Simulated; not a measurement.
# ZrTiTe4: a trial structure relaxed, part 3 of 4

Where does this trial cell of ZrTiTe4 go when cell and atoms are let free?

DFT PBE, scalar-relativistic, plane waves, PAW.

## 5. Relaxation on the finer mesh

The end of the coarse run is made exact in the group found at a tolerance of 0.06 Å and reduced to its primitive cell.

input.yaml

```yaml
crystal:
  lattice:
    - [0.0, 4.3507261905, 4.3507261905]
    - [4.3507261905, 0.0, 4.3507261905]
    - [4.3507261905, 4.3507261905, 0.0]
  atoms:
    - { symbol: Zr, position: [0.0, 0.0, 0.0], spin: 0.49 }
    - { symbol: Ti, position: [0.75, 0.75, 0.75], spin: 2.03 }
    - { symbol: Te, position: [0.3751386219, 0.8745841343, 0.3751386219] }
    - { symbol: Te, position: [0.3751386219, 0.3751386219, 0.3751386219] }
    - { symbol: Te, position: [0.8745841343, 0.3751386219, 0.3751386219] }
    - { symbol: Te, position: [0.3751386219, 0.3751386219, 0.8745841343] }
basis:
  ecutwfc: 420
kpoints:
  mp_grid: { grid: [8, 8, 8] }
hamiltonian:
  xc: pbe
scf:
  occupations: { method: gaussian, width: 0.1 }
output:
  forces: true
  stress: true
  eigenvalues: true
  populations: true
  write_density: true
  write_potential: true
  elf: true
  volumetric_format: npy
magnetization:
  spin_polarized: true
relax:
  adjacent_minimum: "off"
  f_tol: 0.01
  max_steps: 80
  cell: { stress_tol: 0.05 }
```

Launch:

```bash
$ dft run input.yaml --threads 1 --pin off --max-ram 2560MiB --backend cpu --events-out ev --progress --plain --runs-dir out
```

Log:

```text
Warning: where an SCF of this run starts from atoms to list the orders of its open shells, Ti (site 1, from 0) starts with 2.00 μB on its 3d shell, in the place of the 2.03 μB that the deck gives it: its open shells can hold no more by Hund's first rule. To start from spheres of the given moment, type scf.initial_density.shell_occupations: []
Warning: RAYON_NUM_THREADS=1 ignored (pool sized by the plan → 1); use --threads N
Engine: dft, x86_64-unknown-linux-gnu
Pseudopotentials: kind: paw
Pseudopotential: Zr, paw, valence charge 12, recommended cutoff 420 eV (normal), Zr.paw
Pseudopotential: Ti, paw, valence charge 12, recommended cutoff 420 eV (normal), Ti.paw
Pseudopotential: Te, paw, valence charge 16, recommended cutoff 420 eV (normal), Te.paw
Functional definition: PBE
  parameter kappa = 0.804
  parameter beta = 0.06672455060314922
  exchange = pbe_x(kappa = kappa, mu = beta*pi^2/3)
  correlation = pbe_c(beta = beta)
Crystal: 6 atoms, lattice volume = 164.708 Å³
Basis set: ecut = 420 eV, 3215 PW (Γ), exchange–correlation on 90×90×90 points (8 copies of the dense FFT grid, shifted against one another)
Bands: 55, of which v1, the nominal top of the filled ones, is band 44 counted from 1 (43 counted from 0)
Symmetry: 24 space group operations
Space group: F-43m (ITA 216), of the structure as read, at distance tolerance 5.5e-5 Å
Magnetic group: BNS 216.74 (UNI 1576), of the structure as read, at distance tolerance 5.5e-5 Å
k-points: 29 of 512 (time reversal used)
Non-local potential: Zr, projectors of the file, l = 0: 3, l = 1: 2, l = 2: 2, l = 3: 2
Non-local potential: Ti, projectors of the file, l = 0: 3, l = 1: 2, l = 2: 3, l = 3: 1
Non-local potential: Te, projectors of the file, l = 0: 2, l = 1: 2, l = 2: 2, l = 3: 2
PAW form: soft (Blöchl's): semilocal exchange-correlation on the pseudo side does not see the compensation charge
PAW one-centre angular grid: Zr, 590 points (default); XC on 64 Gauss nodes
PAW one-centre angular grid: Ti, 590 points (default); XC on 64 Gauss nodes
PAW one-centre angular grid: Te, 590 points (default); XC on 64 Gauss nodes
Initial density: superposition of atomic densities (chi_scale 0.1, normalization cell, long waves kept (reshape's long-wave potential 0.00 eV rms))
Starting moments: Σ|m| = 2.52 μB on 2 of 6 sites
Initial wavefunctions: pseudopotential atomic-orbital guess
Functional: x = pbe(κ = 0.804, μ = 0.2195149727645171), c = pbe(β = 0.06672455060314922)
SCF iter   1: F=—  HF=-34599.348851 eV  |F-HF|=—  |Δ(HF+E_count)|=         —  Δρ=1.85e-2 (↑1.85e-2 ↓1.83e-2)  dr2=7.77e0  dr2_m=7.10e-2  M=2.256 μB ∫|m|=2.360 μB  β_m=0.30  ethr=3.10e-3  ⟨swp⟩=6.2  Hψ=12199  notcnv=0
Mixer restart at iter 1: flushing history
preconditioner: auto → Kerker (q_TF=auto, 2.458 Å⁻¹)  [metal: Δε(μ)=0.005 eV  Ē_g=6.344 eV  σ=0.100 eV  W_gap=0.03  n_scr=50 (ndim 8)  ℏωp=16.4 eV  f_vac=0.000  D(μ)=8.81/eV (n_scr^D=64)]
spin=Collinear: Kerker preconditioning applied to the charge; magnetization (m = ρ↑ − ρ↓) channel mixes plain (no charge-response kernel on spin).
SCF iter   2: F=—  HF=-34599.234116 eV  |F-HF|=—  |Δ(HF+E_count)|=   1.15e-1  Δρ=1.32e-2 (↑1.28e-2 ↓1.32e-2)  dr2=4.13e0  dr2_m=3.16e-2  M=2.295 μB ∫|m|=2.412 μB  β_m=0.65  ethr=3.10e-3  ⟨swp⟩=2.0  Hψ=4134  notcnv=0  defer=125
SCF iter   3: F=—  HF=-34598.600273 eV  |F-HF|=—  |Δ(HF+E_count)|=   6.34e-1  Δρ=4.38e-3 (↑4.38e-3 ↓3.29e-3)  dr2=2.16e-1  dr2_m=2.26e-3  M=2.484 μB ∫|m|=2.625 μB  β_m=0.82  ethr=3.10e-3  ⟨swp⟩=3.1  Hψ=5014  notcnv=0  defer=151
SCF iter   4: F=—  HF=-34598.777220 eV  |F-HF|=—  |Δ(HF+E_count)|=         —  Δρ=2.37e-3 (↑2.37e-3 ↓1.18e-3)  dr2=2.62e-2  dr2_m=2.79e-3  M=2.590 μB ∫|m|=2.736 μB  β_m=0.82  ethr=2.46e-4  ⟨swp⟩=2.7  Hψ=6191  notcnv=0  defer=161
Mixer restart at iter 4: flushing history
SCF iter   5: F=—  HF=-34598.772359 eV  |F-HF|=—  |Δ(HF+E_count)|=   4.86e-3  Δρ=1.10e-3 (↑1.10e-3 ↓6.28e-4)  dr2=4.13e-3  dr2_m=3.05e-4  M=2.620 μB ∫|m|=2.771 μB  β_m=0.81  ethr=2.98e-5  ⟨swp⟩=2.0  Hψ=4905  notcnv=0  defer=161
SCF iter   6: F=—  HF=-34598.774679 eV  |F-HF|=—  |Δ(HF+E_count)|=   2.32e-3  Δρ=5.85e-4 (↑5.85e-4 ↓4.20e-4)  dr2=7.35e-4  dr2_m=2.90e-4  M=2.664 μB ∫|m|=2.819 μB  β_m=0.89  ethr=4.69e-6  ⟨swp⟩=2.0  Hψ=6144  notcnv=0  defer=162
SCF iter   7: F=—  HF=-34598.775202 eV  |F-HF|=—  |Δ(HF+E_count)|=   5.23e-4  Δρ=3.64e-4 (↑3.64e-4 ↓3.32e-4)  dr2=2.43e-4  dr2_m=1.56e-4  M=2.703 μB ∫|m|=2.862 μB  β_m=0.95  ethr=8.35e-7  ⟨swp⟩=2.0  Hψ=4504  notcnv=0  defer=162
SCF iter   8: F=—  HF=-34598.775559 eV  |F-HF|=—  |Δ(HF+E_count)|=   3.57e-4  Δρ=5.24e-4 (↑5.24e-4 ↓3.49e-4)  dr2=4.71e-4  dr2_m=2.33e-4  M=2.762 μB ∫|m|=2.927 μB  β_m=0.97  ethr=2.76e-7  ⟨swp⟩=2.0  Hψ=5799  notcnv=0  defer=162
SCF iter   9: F=—  HF=-34598.775751 eV  |F-HF|=—  |Δ(HF+E_count)|=   1.92e-4  Δρ=2.66e-4 (↑2.66e-4 ↓1.51e-4)  dr2=2.25e-4  dr2_m=5.26e-5  M=2.791 μB ∫|m|=2.960 μB  β_m=0.96  ethr=2.76e-7  ⟨swp⟩=2.5  Hψ=5880  notcnv=0  defer=162
SCF iter  10: F=—  HF=-34598.775901 eV  |F-HF|=—  |Δ(HF+E_count)|=   1.51e-4  Δρ=1.98e-4 (↑1.98e-4 ↓1.40e-4)  dr2=1.07e-4  dr2_m=3.67e-5  M=2.831 μB ∫|m|=3.006 μB  β_m=0.95  ethr=2.55e-7  ⟨swp⟩=3.0  Hψ=6469  notcnv=0  defer=162
SCF iter  11: F=—  HF=-34598.776046 eV  |F-HF|=—  |Δ(HF+E_count)|=   1.45e-4  Δρ=9.26e-5 (↑9.26e-5 ↓6.73e-5)  dr2=1.48e-5  dr2_m=7.82e-6  M=2.894 μB ∫|m|=3.076 μB  β_m=0.99  ethr=1.21e-7  ⟨swp⟩=2.3  Hψ=5821  notcnv=0  defer=162
SCF iter  12: F=—  HF=-34598.776093 eV  |F-HF|=—  |Δ(HF+E_count)|=   4.68e-5  Δρ=6.47e-5 (↑6.47e-5 ↓9.43e-6)  dr2=5.31e-6  dr2_m=1.65e-6  M=2.944 μB ∫|m|=3.135 μB  β_m=1.00  ethr=1.68e-8  ⟨swp⟩=3.0  Hψ=6049  notcnv=0  defer=162
SCF iter  13: F=—  HF=-34598.776097 eV  |F-HF|=—  |Δ(HF+E_count)|=   3.73e-6  Δρ=6.00e-5 (↑6.00e-5 ↓1.05e-5)  dr2=9.12e-6  dr2_m=1.45e-6  M=2.945 μB ∫|m|=3.136 μB  β_m=1.00  ethr=6.03e-9  ⟨swp⟩=2.0  Hψ=5084  notcnv=0  defer=162
SCF iter  14: F=—  HF=-34598.776097 eV  |F-HF|=—  |Δ(HF+E_count)|=   7.34e-7  Δρ=1.16e-5 (↑1.16e-5 ↓5.14e-6)  dr2=8.66e-7  dr2_m=3.46e-8  M=2.949 μB ∫|m|=3.140 μB  β_m=1.00  ethr=6.03e-9  ⟨swp⟩=2.0  Hψ=5787  notcnv=0  defer=162
SCF iter  15: F=—  HF=-34598.776097 eV  |F-HF|=—  |Δ(HF+E_count)|=   9.01e-9  Δρ=2.74e-6 (↑2.74e-6 ↓2.68e-6)  dr2=3.38e-8  dr2_m=4.55e-9  M=2.948 μB ∫|m|=3.139 μB  β_m=0.98  ethr=9.84e-10  ⟨swp⟩=2.0  Hψ=4467  notcnv=0  defer=162
SCF iter  16: F=—  HF=-34598.776097 eV  |F-HF|=—  |Δ(HF+E_count)|=   2.12e-8  Δρ=3.74e-6 (↑3.74e-6 ↓6.59e-7)  dr2=5.34e-8  dr2_m=5.00e-9  M=2.948 μB ∫|m|=3.140 μB  β_m=0.99  ethr=3.84e-11  ⟨swp⟩=13.8  Hψ=22376  notcnv=0
SCF iter  17: F=-34598.776097 eV  HF=-34598.776097 eV  |F-HF|=1.35e-9  |Δ(HF+E_count)|=   2.12e-9  Δρ=3.86e-7 (↑3.52e-7 ↓3.86e-7)  dr2=1.71e-9  dr2_m=8.41e-11  M=2.949 μB ∫|m|=3.140 μB  ethr=3.84e-11  ⟨swp⟩=7.4  Hψ=15446  notcnv=0
SCF 1 converged in 17 iterations: F = -34598.776097 eV  dr2 = 1.71e-9
relax step   1: F+E_penalty+E_count = -34598.77609732 eV  Δ(F+E_penalty+E_count) = +0.000e0 eV  max|allowed force component| = 4.923e-2 eV/Å  Δτ_max = 0.0000 Å  P = +0.556 GPa  Ω = 164.708 Å³  (17 SCF iters, dr2 threshold 1.00e-7 eV, accepted)
[... 24 lines left out ...]
relax step   2: F+E_penalty+E_count = -34598.77727688 eV  Δ(F+E_penalty+E_count) = -1.180e-3 eV  max|allowed force component| = 8.887e-2 eV/Å  Δτ_max = 0.0107 Å  P = -0.113 GPa  Ω = 166.998 Å³  energy of the carried Pulay correction = -3.696e-4 eV  (14 SCF iters, dr2 threshold 6.00e-7 eV, accepted)
[... 13 lines left out ...]
relax step   3: F+E_penalty+E_count = -34598.77965471 eV  Δ(F+E_penalty+E_count) = -2.378e-3 eV  max|allowed force component| = 3.010e-3 eV/Å  Δτ_max = 0.0068 Å  P = +0.004 GPa  Ω = 166.583 Å³  energy of the carried Pulay correction = -3.030e-4 eV  (8 SCF iters, dr2 threshold 4.94e-7 eV, accepted)
[... 17 lines left out ...]
relax step   4: F+E_penalty+E_count = -34598.77993457 eV  Δ(F+E_penalty+E_count) = -2.799e-4 eV  max|allowed force component| = 2.989e-3 eV/Å  Δτ_max = 0.0000 Å  P = +0.002 GPa  Ω = 166.583 Å³  stress off target by 2.26e-3 GPa  SCF on the basis re-selected at this cell (its energy is not comparable with the rows above)  (12 SCF iters)
basis re-selected at this cell: Δ(F+E_penalty+E_count) = -2.799e-4 eV, ΔP = -0.001 GPa vs the last step (what re-selecting the basis moved, of the pressure what is left beyond the Pulay correction that the steps carried, after the strain that the cell walked since its last selection, with what the two solves' SCF thresholds leave and, on support functions, any second-order correction that the steps lacked; it is no measure of the basis error at this ecutwfc). This SCF's stress stands 2.26e-3 GPa from its target on what of the cell is left free (relax.cell.stress_tol is 5.00e-2 GPa) and its largest allowed force component is 2.99e-3 eV/Å (relax.f_tol is 1.00e-2 eV/Å): within both
SCF converged after 12 iterations
Magnetization: 3.0973 μB (45.5487 up, 42.4513 down)
Absolute magnetization: 3.3201 μB (∫|ρ↑−ρ↓|, with the PAW one-centre terms)
Spin contamination: 0.1452 ħ² per cell (⟨S²⟩ above its minimum at these occupations)
Per-site moments (μB) at R_I (Å): [(0.617673944539522, 1.4935609067141613), (1.9380385565202387, 1.4938203741622178), (-0.010288819130048194, 1.2726064941163908), (-0.010288819130047623, 1.2726064941163908), (-0.010288819130047823, 1.2726064941163908), (-0.010288819130047746, 1.2726064941163908)]
Free energy (F): -34598.779935 eV
Harris-Foulkes:  -34598.779935 eV  (|F-HF|=1.46e-11)
Internal energy: -34598.741164 eV  (E = F + TS)
E sigma→0 (E₀):  -34598.760549 eV
Entropy (-TS):   -0.038770 eV (-6.462 meV/atom)
Fermi energy:    11.657037 eV
--- Per-component energies (eV) ---
  E_band       = -1242.404602
  E_kinetic    = 1320.911396
  E_local      = -6343.791069  (includes V_loc(G=0)·N_el)
  E_nonlocal   = -1148.125156
  E_hartree    = 3711.856730
  E_xc         = -753.346627
  E_vxc        = -725.412527  (∫ρ·V_xc dr)
  E_paw        = -22650.646147  (= ΣΔE_a)
  E_vpaw       = -1769.700243  (= ΣTr[D̂ρ^β])
  E_aug_tail   = -0.000553  (compensation charges beyond the density's cutoff)
  E_ewald      = -8735.599737
  E_smearing   = -0.038770  (= −TS)
  E_closure    = 0.000000  (closes the sum)
  Σ components = -34598.779935   (vs F -34598.779935, Δ=0.00e0)
--- Forces (eV/Å), atoms counted from 1 ---
  atom   1  Zr    -0.00000000     0.00000000     0.00000000
  atom   2  Ti     0.00000000    -0.00000000     0.00000000
  atom   3  Te    -0.00298926     0.00298926    -0.00298926
  atom   4  Te     0.00298926     0.00298926     0.00298926
  atom   5  Te     0.00298926    -0.00298926    -0.00298926
  atom   6  Te    -0.00298926    -0.00298926     0.00298926
  max |Σ_I F_I| component: 3.04e-17 eV/Å
--- Stress (GPa, compression-positive) ---
        0.002258       0.000000       0.000000
        0.000000       0.002258      -0.000000
        0.000000      -0.000000       0.002258
  P = ⅓ Tr σ = 0.0023 GPa (0.023 kbar)
--- Band table (eV; the first three rows and the last of 58) ---
  k-point 0 ↑: bands = ["-46.4645", "-38.8345", "-26.2673", "-26.2327", "-26.2327", "-26.2327", "-26.2247", "-26.2247", "-26.1666", "-26.1666", "-26.1666", "-26.1390", "-26.1390", "-26.1390", "-26.1259", "-26.1259", "-26.1259", "-26.1122", "-26.1122", "-26.0964", "-26.0964", "-26.0964", "-22.7358", "-22.7358", "-22.7358", "-16.8158", "-16.8158", "-16.8158", "-3.0747", "0.8557", "0.8557", "0.8557", "3.5228", "5.8440", "5.8440", "5.8440", "7.0184", "7.0184", "9.3557", "11.0110", "11.0110", "11.0110", "11.9811", "11.9811", "12.3591", "12.3591", "12.3591", "12.9008", "12.9008", "12.9195", "12.9195", "12.9195", "13.0376", "13.0376", "13.0376"]
[... 3 lines left out ...]
--- Relaxed structure (3 steps of the walk, 3 accepted, 1 SCFs on fresh bases) ---
  F+E_penalty+E_count = -34598.77993457 eV   max|allowed force component| = 2.989e-3 eV/Å   (the final SCF, on the basis selected at the relaxed cell)
  cell:  # Å, volume = 166.5831 Å³
    - [-5.286448484129176e-33, 4.367172063253932, 4.367172063253932]
    - [4.367172063253932, -2.636855027023468e-33, 4.367172063253932]
    - [4.367172063253932, 4.367172063253932, -1.0598373828422827e-32]
  atoms:
    - { symbol: Zr, position: [8.306675905070493e-21, -9.137343495577085e-20, -5.81467313354908e-20] }
    - { symbol: Ti, position: [0.7499999999999999, 0.7499999999999999, 0.7499999999999999] }
    - { symbol: Te, position: [0.3748805750610122, 0.8753582748169633, 0.37488057506101224] }
    - { symbol: Te, position: [0.3748805750610122, 0.3748805750610122, 0.3748805750610122] }
    - { symbol: Te, position: [0.8753582748169633, 0.3748805750610122, 0.37488057506101224] }
    - { symbol: Te, position: [0.3748805750610122, 0.3748805750610122, 0.8753582748169633] }
--- Löwdin populations: 6 sites ---
  site symbol       q [e]    m [muB]
     0     Zr     11.7899     0.8296
     1     Ti     11.6113     2.2004
     2     Te     15.9740    -0.0244
     3     Te     15.9740    -0.0244
     4     Te     15.9740    -0.0244
     5     Te     15.9740    -0.0244
  spilling = 0.007985 (of n_electrons = 88.000000)
```

Wall time 2.7 min (1 thread of Intel Xeon 6975P-C (Granite Rapids), shared host); peak memory 0.75 GiB.

The steps of the relaxation:

```csv
step,E - E(step 1) (eV/cell),largest force component (eV/Å),pressure (GPa),volume (Å³)
1,0.0000,0.0492,0.56,164.71
2,-0.0012,0.0889,-0.11,167.00
3,-0.0036,0.0030,0.00,166.58
4,-0.0038,0.0030,0.00,166.58
```

Step 1 is the start. Step 4 repeats the geometry before it on a plane-wave basis chosen anew for that cell, so its energy need not be comparable with the rows above.

Lengths and angles in the start's conventional setting:

|  | before | after | change |
| --- | --- | --- | --- |
| a (Å) | 8.701 | 8.734 | +0.4 % |
| b (Å) | 8.701 | 8.734 | +0.4 % |
| c (Å) | 8.701 | 8.734 | +0.4 % |
| volume (Å³/atom) | 27.45 | 27.76 | +1.1 % |
| shortest distance (Å) | 3.073 | 3.085 | +0.4 % |
| space group (0.01 Å) | F-43m | F-43m | same |

Forces and stress were held to the start's 24 operations: a distortion of lower symmetry was not tested.

By site:

```tsv
atom	moment in the atom's sphere (μB)	Löwdin electrons
Zr1	0.62	11.79
Ti2	1.94	11.61
Te3	-0.01	15.97
Te4	-0.01	15.97
Te5	-0.01	15.97
Te6	-0.01	15.97
```

The Löwdin counts miss 0.70 of the 88 electrons, which the atomic orbitals do not span, so they are no charges.

The maps below are laid out on this run's own conventional cell (a, b, c = 8.734, 8.734, 8.734 Å).

Density in a lattice plane of the grid's cell (edges 8.73 and 8.73 Å, at 0.125 of the third edge), which holds Te.

Ten even steps from ' ' (0.07 e/Å³) to '@' (13.22 e/Å³):
```
                ..::..                          
              ..**@@**..                        
              ..**@@**..                        
                ..::..                          
                                                
    ..::..                                      
  ..**@@**..                                    
  ..**@@**..                                    
    ..::..                                      
                                                
                                        ..::..  
                                      ..**@@**..
                                      ..**@@**..
                                        ..::..  
                                                
                            ..::..              
                          ..**@@**..            
                          ..**@@**..            
                            ..::..              
                                                
```
Columns run along the first of these edges and rows up along the second, over one cell in 24 and 20 even steps from the bottom left corner. Atoms in the plane (fractional): Te at (0.37, 0.87), Te at (0.87, 0.37), Te at (0.13, 0.63), Te at (0.63, 0.13).

ELF in the same plane.

Values, 12 rows by 12 columns:
```
0.13 0.11 0.21 0.57 0.17 0.17 0.50 0.18 0.19 0.23 0.44 0.27
0.21 0.21 0.20 0.51 0.17 0.17 0.56 0.19 0.10 0.12 0.36 0.44
0.45 0.57 0.51 0.35 0.51 0.57 0.45 0.23 0.12 0.13 0.12 0.23
0.56 0.17 0.17 0.51 0.20 0.21 0.21 0.44 0.36 0.12 0.10 0.19
0.50 0.17 0.17 0.57 0.21 0.11 0.14 0.27 0.44 0.23 0.19 0.18
0.35 0.50 0.56 0.45 0.21 0.13 0.24 0.14 0.21 0.45 0.56 0.50
0.50 0.18 0.19 0.23 0.44 0.27 0.13 0.11 0.21 0.57 0.17 0.17
0.56 0.19 0.10 0.12 0.36 0.44 0.21 0.21 0.20 0.51 0.17 0.17
0.45 0.23 0.12 0.13 0.12 0.23 0.45 0.57 0.51 0.35 0.51 0.57
0.21 0.44 0.36 0.12 0.10 0.19 0.56 0.17 0.17 0.51 0.20 0.21
0.14 0.27 0.44 0.23 0.19 0.18 0.50 0.17 0.17 0.57 0.21 0.11
0.24 0.14 0.21 0.45 0.56 0.50 0.35 0.50 0.56 0.45 0.21 0.13
```
Columns run along the first of these edges and rows up along the second, over one cell in 12 and 12 even steps from the bottom left corner. Atoms in the plane (fractional): Te at (0.37, 0.87), Te at (0.87, 0.37), Te at (0.13, 0.63), Te at (0.63, 0.13).

Both are smooth fields of the valence electrons: close to the nuclei they are not physical.

Spin density (up less down) in a lattice plane of the grid's cell (edges 8.73 and 8.73 Å, at 0.125 of the third edge), which holds Te.

Values in e/Å³, 12 rows by 12 columns:
```
0.02 0.01 0.00 0.00 0.00 0.00 0.00 0.00 0.01 0.02 0.03 0.03
0.01 0.00 0.00 0.00 0.00 0.00 0.00 0.01 0.02 0.04 0.04 0.03
0.00 0.00 0.00 0.00 0.00 0.00 0.00 0.02 0.04 0.07 0.04 0.02
0.00 0.00 0.00 0.00 0.00 0.00 0.01 0.03 0.04 0.04 0.02 0.01
0.00 0.00 0.00 0.00 0.00 0.01 0.02 0.03 0.03 0.02 0.01 0.00
0.00 0.00 0.00 0.00 0.01 0.02 0.04 0.02 0.01 0.00 0.00 0.00
0.00 0.00 0.01 0.02 0.03 0.03 0.02 0.01 0.00 0.00 0.00 0.00
0.00 0.01 0.02 0.04 0.04 0.03 0.01 0.00 0.00 0.00 0.00 0.00
0.00 0.02 0.04 0.07 0.04 0.02 0.00 0.00 0.00 0.00 0.00 0.00
0.01 0.03 0.04 0.04 0.02 0.01 0.00 0.00 0.00 0.00 0.00 0.00
0.02 0.03 0.03 0.02 0.01 0.00 0.00 0.00 0.00 0.00 0.00 0.01
0.04 0.02 0.01 0.00 0.00 0.00 0.00 0.00 0.00 0.00 0.01 0.02
```
Columns run along the first of these edges and rows up along the second, over one cell in 12 and 12 even steps from the bottom left corner. Atoms in the plane (fractional): Te at (0.37, 0.87), Te at (0.87, 0.37), Te at (0.13, 0.63), Te at (0.63, 0.13).

Maxima of ELF outside the ion cores: 0.62 beside Te, off the lines to its neighbours, 1.3 Å from Te; 0.58 between the atoms, 1.8 Å from Ti.

(Continued in part 4 of 4.)
